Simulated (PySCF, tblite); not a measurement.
# C₅H₆BrFN₂: geometry, infrared bands and NMR shifts

Wanted: the infrared bands and NMR shifts of C₅H₆BrFN₂ (`CCn1nc(F)cc1Br`), by calculation.

The runs use tblite 0.8.0 and PySCF 2.14.0, with density-fitted response routines of our own; the level of theory stands in each step. All values are computed, except where a source is named. Atoms are numbered from 0 throughout.

### 1 The starting structure

15 atoms, charge 0, multiplicity 1; geometry from: force field or distance geometry start.

Bonds of the start (Å): C0–C1 1.52, C1–N2 1.47, N2–N3 1.35, N3–C4 1.34, C4–F5 1.33, C4–C6 1.40, C6–C7 1.37, C7–Br8 1.91, C7–N2 1.36, C0–H9 1.11, C0–H10 1.09, C0–H11 1.09, C1–H12 1.08, C1–H13 1.09, C6–H14 1.07.

### 2 Relaxing the molecule with GFN2-xTB

What the job is given:

```
{"job": {"kind": "relax", "xc": "GFN2-xTB", "basis": "xTB"}, "charge": 0, "multiplicity": 1}
C     -2.106100     0.238900     0.607900
C     -1.193300     0.149100    -0.599900
N      0.217600     0.105300    -0.198400
N      0.891100     1.276900    -0.103400
C      2.110500     0.868600     0.273800
F      3.118200     1.719000     0.481800
C      2.227700    -0.518300     0.391600
C      0.979700    -0.983000     0.089800
Br     0.458800    -2.817200     0.084200
H     -3.162400     0.272900     0.285100
H     -1.995900    -0.620100     1.273700
H     -1.915400     1.143200     1.193400
H     -1.331800     1.008900    -1.241400
H     -1.399600    -0.754300    -1.180100
H      3.096600    -1.081900     0.677600
```

Started as:

```sh
> OMP_NUM_THREADS=1 python probes_run.py task.json out
```

The driver reads the jobs from task.json and runs them one after another.

Output:

```text
step      E/eV     max force
  0    -773.36251    2.398
  1    -773.44634    0.865
  2    -773.46923    0.596
  3    -773.48459    0.399
  4    -773.49402    0.288
  5    -773.50124    0.363
  6    -773.50883    0.413
  7    -773.51533    0.315
  8    -773.51867    0.163
  9    -773.52064    0.132
 10    -773.52186    0.103
 11    -773.52258    0.074
 12    -773.52306    0.070
 13    -773.52347    0.067
 14    -773.52389    0.074
 15    -773.52425    0.062
 16    -773.52447    0.030
 17    -773.52461    0.033
 18    -773.52476    0.032
 19    -773.52499    0.044
 20    -773.52529    0.042
 21    -773.52555    0.034
 22    -773.52571    0.030
 23    -773.52583    0.028
 24    -773.52597    0.034
 25    -773.52615    0.037
 26    -773.52634    0.039
 27    -773.52652    0.032
 28    -773.52666    0.035
 29    -773.52680    0.031
 30    -773.52693    0.025
 31    -773.52705    0.026
 32    -773.52715    0.029
 33    -773.52728    0.034
 34    -773.52743    0.033
 35    -773.52759    0.030
 36    -773.52775    0.031
 37    -773.52789    0.028
 38    -773.52799    0.023
 39    -773.52804    0.014
 40    -773.52807    0.011
 41    -773.52809    0.010
 42    -773.52811    0.014
 43    -773.52813    0.013
 44    -773.52815    0.009
```

The steps of the relaxation: (not every step is listed)

```csv
step,energy from step 0 (eV),largest force (eV/Å)
0,0.0000,2.3976
1,-0.0838,0.8653
2,-0.1067,0.5957
3,-0.1221,0.3989
4,-0.1315,0.2882
5,-0.1387,0.3635
6,-0.1463,0.4131
7,-0.1528,0.3153
8,-0.1562,0.1634
11,-0.1601,0.0737
14,-0.1614,0.0744
17,-0.1621,0.0330
20,-0.1628,0.0420
23,-0.1633,0.0278
26,-0.1638,0.0394
29,-0.1643,0.0313
32,-0.1646,0.0294
35,-0.1651,0.0303
38,-0.1655,0.0233
39,-0.1655,0.0139
40,-0.1656,0.0114
41,-0.1656,0.0104
42,-0.1656,0.0136
43,-0.1656,0.0131
44,-0.1656,0.0090
```

Distances of close pairs at the start and the end, largest changes first:

```csv
bond,before (Å),after (Å),change (Å)
C7–Br8,1.907,1.869,-0.038
C1–N2,1.468,1.440,-0.028
N2–N3,1.355,1.330,-0.025
N3–C4,1.340,1.317,-0.023
C0–H9,1.105,1.086,-0.019
C6–C7,1.365,1.380,+0.015
N2–C7,1.360,1.348,-0.012
C4–F5,1.335,1.325,-0.010
```

The next job starts from the end point, and lists it.

### 3 Vibrational analysis with GFN2-xTB

What the job is given:

```
{"job": {"kind": "ir", "xc": "GFN2-xTB", "basis": "xTB"}, "charge": 0, "multiplicity": 1}
C     -2.067614     0.208831     0.622625
C     -1.180925     0.133758    -0.616988
N      0.212009     0.100073    -0.254070
N      0.907668     1.228448    -0.147190
C      2.106986     0.872044     0.263442
F      3.057622     1.772046     0.467302
C      2.223498    -0.510880     0.440934
C      0.965004    -0.961174     0.097484
Br     0.296588    -2.705881     0.065476
H     -3.110581     0.264538     0.325217
H     -1.932754    -0.671696     1.246677
H     -1.818368     1.093065     1.203957
H     -1.319687     1.021640    -1.236240
H     -1.415059    -0.758962    -1.203074
H      3.071200    -1.077861     0.760086
```

Output:

```text
mode    cm-1     km/mol
  1      50.3      0.05
  2     115.2      0.30
  3     155.3      9.24
  4     172.0      1.76
  5     206.7      1.95
  6     264.6      2.34
  7     317.2      0.18
  8     353.5      8.62
  9     417.4      1.76
 10     468.6      5.17
 11     587.3      2.20
 12     626.1      8.74
 13     642.9     14.01
 14     735.0      8.30
 15     785.4     16.22
 16     823.7      6.90
 17     984.5     22.50
 18    1031.0      5.87
 19    1046.7     33.75
 20    1087.3     10.77
 21    1096.8      2.85
 22    1121.8      4.13
 23    1228.0      2.28
 24    1316.1      4.77
 25    1345.4     57.39
 26    1390.5     97.26
 27    1405.3     14.08
 28    1422.8      2.73
 29    1437.8     11.08
 30    1478.8    132.15
 31    1485.1     11.30
 32    1489.5      3.93
 33    1542.8    200.38
 34    2969.4     17.22
 35    2999.8      3.99
 36    3044.7     26.85
 37    3051.7     10.73
 38    3060.6     14.42
 39    3209.3      1.00
```

The strongest bands and the atoms that carry them (share of the mass-weighted mode):

```
cm⁻¹  km/mol                                atoms
 984    22.5            H9 23 %, C7 18 %, C0 17 %
1047    33.8            N3 24 %, C6 21 %, C7 16 %
1345    57.4  N2 54 %, N3 17 %, C1 14 %, H12 10 %
1390    97.3   C4 26 %, C6 26 %, C7 22 %, N3 19 %
1479   132.2            C4 44 %, C7 21 %, C6 19 %
1543   200.4   C4 50 %, N3 20 %, C7 12 %, C6 12 %
2969    17.2                             H13 93 %
3045    26.9                             H10 91 %
```

### 4 NMR shieldings: PBE0/pcSseg-1

Same as in step 3 but for these lines:

```diff
@@ -1,2 +1,2 @@
-{"job": {"kind": "ir", "xc": "GFN2-xTB", "basis": "xTB"}, "charge": 0, "multiplicity": 1}
+{"job": {"kind": "nmr", "xc": "PBE0", "basis": "pcSseg-1"}, "charge": 0, "multiplicity": 1}
 C     -2.067614     0.208831     0.622625
```

With the program's defaults for keys left out, this is: GIAO PBE0/pcSseg-1 NMR shielding, non-relativistic, gas phase.

Output:

```text
coarse grid: 63608 points
cycle   1  E = -2976.4767858615  dE =  5.175e-01  |g| = 9.017e-01  |ddm| = 3.834e+00
cycle   2  E = -2976.4118604396  dE =  6.493e-02  |g| = 9.160e-01  |ddm| = 1.130e+00
cycle   3  E = -2976.5407028251  dE = -1.288e-01  |g| = 2.795e-01  |ddm| = 8.672e-01
cycle   4  E = -2976.5549317331  dE = -1.423e-02  |g| = 9.371e-02  |ddm| = 2.803e-01
cycle   5  E = -2976.5567031506  dE = -1.771e-03  |g| = 1.917e-02  |ddm| = 8.651e-02
cycle   6  E = -2976.5567664868  dE = -6.334e-05  |g| = 4.496e-03  |ddm| = 1.494e-02
cycle   7  E = -2976.5567698012  dE = -3.314e-06  |g| = 1.241e-03  |ddm| = 4.717e-03
final grid: 134936 points
cycle   8  E = -2976.5568622007  dE =  2.480e-07  |g| = 1.789e-03  |ddm| = 3.773e-03
cycle   9  E = -2976.5568612900  dE =  9.107e-07  |g| = 2.742e-03  |ddm| = 3.903e-03
cycle  10  E = -2976.5568629021  dE = -1.612e-06  |g| = 3.149e-04  |ddm| = 2.346e-03
cycle  11  E = -2976.5568629241  dE = -2.203e-08  |g| = 5.678e-05  |ddm| = 2.823e-04
cycle  12  E = -2976.5568629247  dE = -5.807e-10  |g| = 1.019e-05  |ddm| = 4.863e-05
converged SCF energy = -2976.5568629247

GIAO shielding tensors (ppm)
atom      isotropic    diamagn.    paramagn.     s11        s22        s33       span
  0 C      169.138     247.095     -77.957    153.612    166.305    187.498     33.886
  1 C      138.839     244.921    -106.082    115.024    129.781    171.712     56.688
  2 N       45.413     331.523    -286.110    -50.313     59.226    127.325    177.637
  3 N      -48.843     324.798    -373.640   -254.899    -33.080    141.451    396.350
  4 C       15.696     253.903    -238.207    -54.600     34.922     66.766    121.366
  5 F      307.371     469.001    -161.630    209.750    332.179    380.185    170.435
  6 C       86.803     259.417    -172.614     28.205     83.175    149.030    120.825
  7 C       57.482     251.196    -193.714    -10.551     81.695    101.302    111.853
  8 Br    2152.871    3121.741    -968.870   1587.513   1997.670   2873.431   1285.918
  9 H       30.667      27.868       2.800     26.590     26.750     38.662     12.071
 10 H       30.206      29.916       0.290     24.502     31.980     34.137      9.635
 11 H       30.199      29.611       0.587     25.515     29.022     36.059     10.545
 12 H       27.596      29.621      -2.025     22.618     26.779     33.390     10.772
 13 H       27.395      30.179      -2.784     22.595     28.876     30.715      8.120
 14 H       25.705      31.232      -5.527     21.800     25.856     29.459      7.659
```

Wall time 43 s (1 thread of AMD EPYC 7B13, shared host); peak memory 1 GiB.

The references, computed at this level on geometries of the same kind, shield at (ppm): ¹H TMS 31.72, ¹³C TMS 186.9, ¹⁹F CFCl3 170.9, ¹⁵N NH3 267.7, ⁷⁹Br HBr 2622. Their shielding less the atom's gives the shift. The references are single molecules in the gas phase, so shifts against H2O, NH3, PH3, H3PO4 or CFCl3 are not on the usual liquid scales and can be off by tens of ppm. Atoms listed in one row are averaged.

```csv
atoms,environment,σ (ppm),δ (ppm),δ scaled to CDCl3
C4,aromatic carbon bearing fluorine,15.7,171.2,165.2
C7,aromatic carbon bearing bromine,57.5,129.4,109.6
C6,aromatic CH,86.8,100.1,95.8
C1,sp3 CH2 bonded to N,138.8,48.1,45.0
C0,methyl carbon,169.1,17.8,15.4
H14,hydrogen on an aromatic CH,25.70,6.01,5.77
"H12, H13",hydrogen on an sp3 CH2 bonded to N,27.50,4.22,4.09
"H9, H10, H11",hydrogen on a methyl carbon,30.36,1.36,1.39
N3,pyridine-type nitrogen of an azole,-48.8,316.6,–
N2,pyrrole-type ring nitrogen,45.4,222.3,–
F5,aryl fluorine,307.4,-136.4,–
Br8,bromine bonded to C,2153,469,–
```

The scaled column applies a straight-line fit of computed shieldings to shifts measured in CDCl3, with any fitted terms for Cl, Br or S neighbours, and one for carbons that bear F (root-mean-square error 0.16 ppm for H, 1.9 ppm for C).

The run also stored atomic charges by several schemes (e):

```csv
atoms,Mulliken,IAO,Hirshfeld,ESP fit
C0,-0.28,-0.43,-0.12,-0.18
C1,0.01,-0.15,-0.01,0.16
N2,-0.50,0.04,0.04,0.25
N3,-0.24,-0.28,-0.16,-0.57
C4,0.52,0.37,0.11,0.65
F5,-0.25,-0.25,-0.07,-0.21
C6,-0.31,-0.29,-0.12,-0.48
C7,0.36,-0.03,0.02,-0.11
Br8,-0.06,0.06,0.04,0.04
```

Mayer bond orders: C0–C1 1.06, C1–N2 0.89, N2–N3 1.17, N3–C4 1.52, C4–F5 1.00, C4–C6 1.36, C6–C7 1.31, C7–Br8 1.03, C7–N2 1.08.

Ring of atoms N2, N3, C4, C6, C7: NICS(0) -14.3, NICS(1) -10.5, NICS(1)zz -25.1 ppm (means of both faces).

The fields below are evaluated on a grid from the run's orbitals.

Frontier orbitals at PBE0/pcSseg-1, with the share of their density that lies nearest to each atom:

```csv
orbital,energy (eV),lies on
HOMO,-7.22,N3 27 %; Br8 19 %; C7 18 %
LUMO,-0.11,Br8 48 %; C7 32 %
```

ELF in a plane through or near 6 of the atoms.

Values, 10 rows by 14 columns:
```
0.00 0.00 0.00 0.00 0.00 0.00 0.00 0.00 0.00 0.00 0.00 0.00 0.00 0.00
0.00 0.00 0.00 0.00 0.00 0.00 0.00 0.00 0.00 0.00 0.00 0.00 0.00 0.00
0.00 0.00 0.03 0.20 0.13 0.01 0.11 0.01 0.00 0.00 0.00 0.00 0.00 0.00
0.00 0.01 0.62 0.49 0.60 0.28 0.91 0.60 0.01 0.06 0.02 0.01 0.00 0.00
0.00 0.00 0.21 0.24 0.27 0.75 0.64 0.38 0.22 0.54 0.86 0.98 0.26 0.00
0.00 0.00 0.16 0.54 0.30 0.50 0.77 0.71 0.40 0.59 0.90 0.99 0.33 0.00
0.00 0.00 0.94 0.99 0.56 0.59 0.71 0.26 0.03 0.07 0.04 0.01 0.00 0.00
0.00 0.00 0.00 0.02 0.03 0.69 0.41 0.26 0.83 0.07 0.00 0.00 0.00 0.00
0.00 0.00 0.00 0.00 0.20 0.80 0.79 0.70 0.48 0.04 0.00 0.00 0.00 0.00
0.00 0.00 0.00 0.00 0.00 0.06 0.10 0.04 0.00 0.00 0.00 0.00 0.00 0.00
```
The map spans 11.4 Å across and 10.6 Å up, centred on the molecule. Atoms in the plane (x, y in Å): C4 (-2.1, 0.9), F5 (-3.1, 1.8), C6 (-2.2, -0.5), C7 (-1.0, -1.0), H9 (3.1, 0.2), H14 (-3.1, -1.1).

On the surface of density 0.002 e/bohr³ the electrostatic potential runs from -1.41 V near N3 to 1.13 V near Br8.

### 5 Summary of results

```
                                                              quantity                                value
                             strongest single infrared mode (GFN2-xTB)                1543 cm⁻¹, 200 km/mol
                                          zero-point energy (GFN2-xTB)                        67.1 kcal/mol
                                ¹³C shifts against TMS (PBE0/pcSseg-1)  171.2, 129.4, 100.1, 48.1, 17.8 ppm
¹H shifts against TMS (PBE0/pcSseg-1, means over atoms taken as alike)                 6.01, 4.22, 1.36 ppm
                                ¹⁵N shifts against NH3 (PBE0/pcSseg-1)                     316.6, 222.3 ppm
                              ¹⁹F shifts against CFCl3 (PBE0/pcSseg-1)                           -136.4 ppm
                               ⁷⁹Br shifts against HBr (PBE0/pcSseg-1)                              469 ppm
                                 surface potential, least and greatest                   -1.41 V and 1.13 V
```

What this shows: Over 44 steps the energy fell by 0.166 eV; of the close pairs, C7–Br8 changed most, 1.907 to 1.869 Å. No mode is imaginary among the 39: a minimum at this level. The strongest single mode, at 1543 cm⁻¹, is carried by C4, N3, C7, C6. GFN2-xTB is a fitted tight-binding method: band positions and strengths are rough. Its intensities can rank the bands wrongly. C7 stands next to heavy halogen, whose spin-orbit shielding this run leaves out, so the computed shift lies too far downfield, most of all for carbon beside Br or I. H14 (hydrogen on an aromatic CH) lies farthest downfield among hydrogen, at 6.01 ppm; aromatic region. At PBE0/pcSseg-1: Shielding is most anisotropic at Br8 (span 1286 ppm, paramagnetic term -969 ppm). NICS(1)zz of -25 ppm above the planar ring from N2 marks a diatropic (aromatic) ring current. Spin-orbit coupling is left out, which matters for shieldings and couplings at and beside the heavy atoms.
